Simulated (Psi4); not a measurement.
# M06-L/def2-TZVP (core potential) run of IF (iodine monofluoride)

What is the vertical singlet–triplet gap of IF (iodine monofluoride) at M06-L/def2-TZVP (core potential)? 

The calculation is run with Psi4 1.11.

11 further runs of the same task are left out: 11 that didn't finish.

### 1 The molecule

IF has 2 atoms, charge 0, and is taken as a singlet. SMILES: `FI`. The bond length is the measured one.

Bond lengths: F1–I2 1.910 Å.

### 2 Energy and forces at M06-L/def2-TZVP (core potential)

Input file fi.json:

```json
{
  "schema_name": "qcschema_input",
  "schema_version": 1,
  "molecule": {
    "schema_name": "qcschema_molecule",
    "schema_version": 2,
    "symbols": ["F", "I"],
    "geometry": [0.0, 0.0, 0.0, 0.0, 0.0, 3.60892147],
    "molecular_charge": 0,
    "molecular_multiplicity": 1,
    "fix_symmetry": "c1"
  },
  "driver": "gradient",
  "model": {
    "method": "m06-l",
    "basis": "def2-TZVP"
  },
  "keywords": {
    "puream": true,
    "e_convergence": 1e-09,
    "d_convergence": 1e-08,
    "scf_type": "pk",
    "dft_radial_points": 99,
    "dft_spherical_points": 590,
    "scf_properties": ["DIPOLE", "MULLIKEN_CHARGES", "MAYER_INDICES"]
  }
}
```

The run is started by

```console
$ psi4 --qcschema fi.json -n 1 --memory 1600MB
```

stdout:

```text
[...]
    !!!  WARNING: ECP capability is in beta. Please check occupations closely.  !!!
[...]
  Running in c1 symmetry.
[...]
  Nuclear repulsion =   62.345496257085365
[...]
  Multiplicity = 1
[...]
  Nalpha       = 17
  Nbeta        = 17
[...]
    Number of basis functions: 81
[...]
   @RKS iter   1:  -397.54905341406419   -2.16376e+00   8.94269e-03 ADIIS/DIIS
[...]
   @RKS iter  11:  -397.71502260407891   -2.84217e-13   2.75250e-09 DIIS
[...]
    Orbital Energies [Eh]
    ---------------------
    Doubly Occupied:
       1A    -24.503411     2A     -6.808389     3A     -4.854441
       4A     -4.828992     5A     -4.828992     6A     -1.924162
       7A     -1.917755     8A     -1.917755     9A     -1.897864
      10A     -1.897864    11A     -1.157121    12A     -0.669630
      13A     -0.439305    14A     -0.392717    15A     -0.392717
      16A     -0.249870    17A     -0.249870
[...]
  @RKS Final Energy:  -397.71502260407891
   => Energetics <=
    Nuclear Repulsion Energy =             62.3454962570853652
    One-Electron Energy =                -781.1250233005903283
    Two-Electron Energy =                 353.9250371394348349
    DFT Exchange-Correlation Energy =     -32.8605327000088323
    Empirical Dispersion Energy =           0.0000000000000000
    VV10 Nonlocal Energy =                  0.0000000000000000
    Total Energy =                       -397.7150226040789107
[...]
 Multipole Moments:
 ------------------------------------------------------------------------------------
     Multipole            Electronic (a.u.)      Nuclear  (a.u.)        Total (a.u.)
 ------------------------------------------------------------------------------------
 L = 1.  Multiply by 2.5417464519 to convert [e a0] to [Debye]
 Dipole X            :         -0.0000002            0.0000000           -0.0000002
 Dipole Y            :         -0.0000000            0.0000000           -0.0000000
 Dipole Z            :         17.2380475          -16.5027648            0.7352827
 Magnitude           :                                                    0.7352827
[...]
  Mulliken Charges: (a.u.)
   Center  Symbol    Alpha    Beta     Spin     Total
       1     F     4.67628  4.67628  0.00000 -0.35256
       2     I    12.32372 12.32372  0.00000  0.35256
   Total alpha = 17.00000, Total beta = 17.00000, Total charge =  0.00000
  Mayer Bond Indices:
[...]
  -Total Gradient:
     Atom            X                  Y                   Z
    ------   -----------------  -----------------  -----------------
       1        0.000000003274     0.000000000646     0.006257827750
       2       -0.000000003247    -0.000000000641    -0.006180609121
[...]
```

The result, in JSON:

```text
{
 "driver": "gradient",
 "model": {
  "method": "m06-l",
  "basis": "def2-TZVP"
 },
 "success": true,
 "return_result": [3.2737971126167103e-09, 6.462231047629258e-10, 0.006257827749519107, -3.247445509095773e-09, -6.410266842072566e-10, -0.00618060912124932],
 "properties": {
  "calcinfo_nbasis": 81,
  "calcinfo_nmo": 81,
  "calcinfo_nalpha": 17,
  "calcinfo_nbeta": 17,
  "calcinfo_natom": 2,
  "nuclear_repulsion_energy": 62.345496257085365,
  "return_energy": -397.7150226040789,
  "return_gradient": [3.2737971126167103e-09, 6.462231047629258e-10, 0.006257827749519107, -3.247445509095773e-09, -6.410266842072566e-10, -0.00618060912124932],
  "scf_one_electron_energy": -781.1250233005903,
  "scf_two_electron_energy": 353.92503713943483,
  "scf_xc_energy": -32.86053270000883,
  "scf_dipole_moment": [-2.0554943944213242e-07, -4.06142850902562e-08, 0.7352827086323082],
  "scf_total_energy": -397.7150226040789,
  "scf_total_gradient": [3.2737971126167103e-09, 6.462231047629258e-10, 0.006257827749519107, -3.247445509095773e-09, -6.410266842072566e-10, -0.00618060912124932],
  "scf_iterations": 11
 }
}
```

Wall time 19 s (1 thread of AMD EPYC 7R43 (Zen 3), shared host); peak memory 0.81 GiB.

### 3 The triplet: a single-point energy at UM06-L/def2-TZVP (core potential)

fi.json: that of step 2 with these lines changed.

```diff
@@ -9,6 +9,6 @@
     "molecular_charge": 0,
-    "molecular_multiplicity": 1,
+    "molecular_multiplicity": 3,
     "fix_symmetry": "c1"
   },
-  "driver": "gradient",
+  "driver": "energy",
   "model": {
@@ -18,2 +18,3 @@
   "keywords": {
+    "reference": "uks",
     "puream": true,
@@ -24,3 +25,3 @@
     "dft_spherical_points": 590,
-    "scf_properties": ["DIPOLE", "MULLIKEN_CHARGES", "MAYER_INDICES"]
+    "maxiter": 100
   }
```

The run is started by

```console
$ psi4 --qcschema fi.json -n 1 --memory 1600MB
```

stdout:

```text
[...]
    !!!  WARNING: ECP capability is in beta. Please check occupations closely.  !!!
[...]
  Running in c1 symmetry.
[...]
  Nuclear repulsion =   62.345496257085365
[...]
  Multiplicity = 3
[...]
  Nalpha       = 18
  Nbeta        = 16
[...]
    Number of basis functions: 81
[...]
   @UKS iter   1:  -397.46958220002432   -2.08429e+00   8.98768e-03 DIIS/ADIIS
[...]
   @UKS iter  97:  -397.63789518184052   -6.33804e-11   2.91686e-09 DIIS
[...]
   @S^2 Observed:                2.005343159E+00
[...]
    Orbital Energies [Eh]
    ---------------------
    Alpha Occupied:
       1A    -24.478063     2A     -6.816843     3A     -4.852798
       4A     -4.849698     5A     -4.835975     6A     -1.929918
       7A     -1.929217     8A     -1.918221     9A     -1.915963
      10A     -1.912200    11A     -1.153097    12A     -0.697952
      13A     -0.443833    14A     -0.403573    15A     -0.384702
      16A     -0.297619    17A     -0.262296    18A     -0.176568
    Alpha Virtual:
      19A      0.153375    20A      0.153399    21A      0.167028
      22A      0.179426    23A      0.191876    24A      0.192992
      25A      0.210441    26A      0.232839    27A      0.302052
[...]
  @UKS Final Energy:  -397.63789518184052
   => Energetics <=
    Nuclear Repulsion Energy =             62.3454962570853652
    One-Electron Energy =                -781.0754708320475856
    Two-Electron Energy =                 353.9753312709773354
    DFT Exchange-Correlation Energy =     -32.8832518778556704
    Empirical Dispersion Energy =           0.0000000000000000
    VV10 Nonlocal Energy =                  0.0000000000000000
    Total Energy =                       -397.6378951818405199
[...]
 Multipole Moments:
 ------------------------------------------------------------------------------------
     Multipole            Electronic (a.u.)      Nuclear  (a.u.)        Total (a.u.)
 ------------------------------------------------------------------------------------
 L = 1.  Multiply by 2.5417464519 to convert [e a0] to [Debye]
 Dipole X            :          0.0000000            0.0000000            0.0000000
 Dipole Y            :         -0.0000000            0.0000000           -0.0000000
 Dipole Z            :         17.1849563          -16.5027648            0.6821915
 Magnitude           :                                                    0.6821915
[...]
```

The result, in JSON:

```text
{
 "driver": "energy",
 "model": {
  "method": "m06-l",
  "basis": "def2-TZVP"
 },
 "success": true,
 "return_result": -397.6378951818405,
 "properties": {
  "calcinfo_nbasis": 81,
  "calcinfo_nmo": 81,
  "calcinfo_nalpha": 18,
  "calcinfo_nbeta": 16,
  "calcinfo_natom": 2,
  "nuclear_repulsion_energy": 62.345496257085365,
  "return_energy": -397.6378951818405,
  "scf_one_electron_energy": -781.0754708320476,
  "scf_two_electron_energy": 353.97533127097734,
  "scf_xc_energy": -32.88325187785567,
  "scf_dipole_moment": [4.9490365320654184e-09, -1.1955454906226495e-09, 0.682191514352894],
  "scf_total_energy": -397.6378951818405,
  "scf_iterations": 97
 }
}
```

It took 2 min on 1 thread of AMD EPYC 7R43 (Zen 3), shared host; peak memory 0.82 GiB.

### 4 Results

Level: M06-L/def2-TZVP (core potential).

| quantity | value |
| --- | --- |
| singlet: total energy | -397.71502 Eh |
| singlet: dipole moment | 1.87 D |
| singlet: HOMO energy | -6.80 eV |
| singlet: LUMO energy | -4.06 eV |
| singlet: HOMO–LUMO gap | 2.74 eV |
| singlet: largest force on an atom | 0.322 eV/Å |
| triplet: total energy | -397.63790 Eh |
| triplet: dipole moment | 1.73 D |
| triplet: HOMO energy (highest over α and β) | -4.80 eV |
| triplet: ⟨S²⟩ | 2.005 |
| vertical energy of the triplet above the singlet | 2.099 eV |

At this shape the triplet lies 2.10 eV (48 kcal/mol) above the singlet. The largest force (singlet) is 0.32 eV/Å: the shape isn't a stationary point for this species at this level.
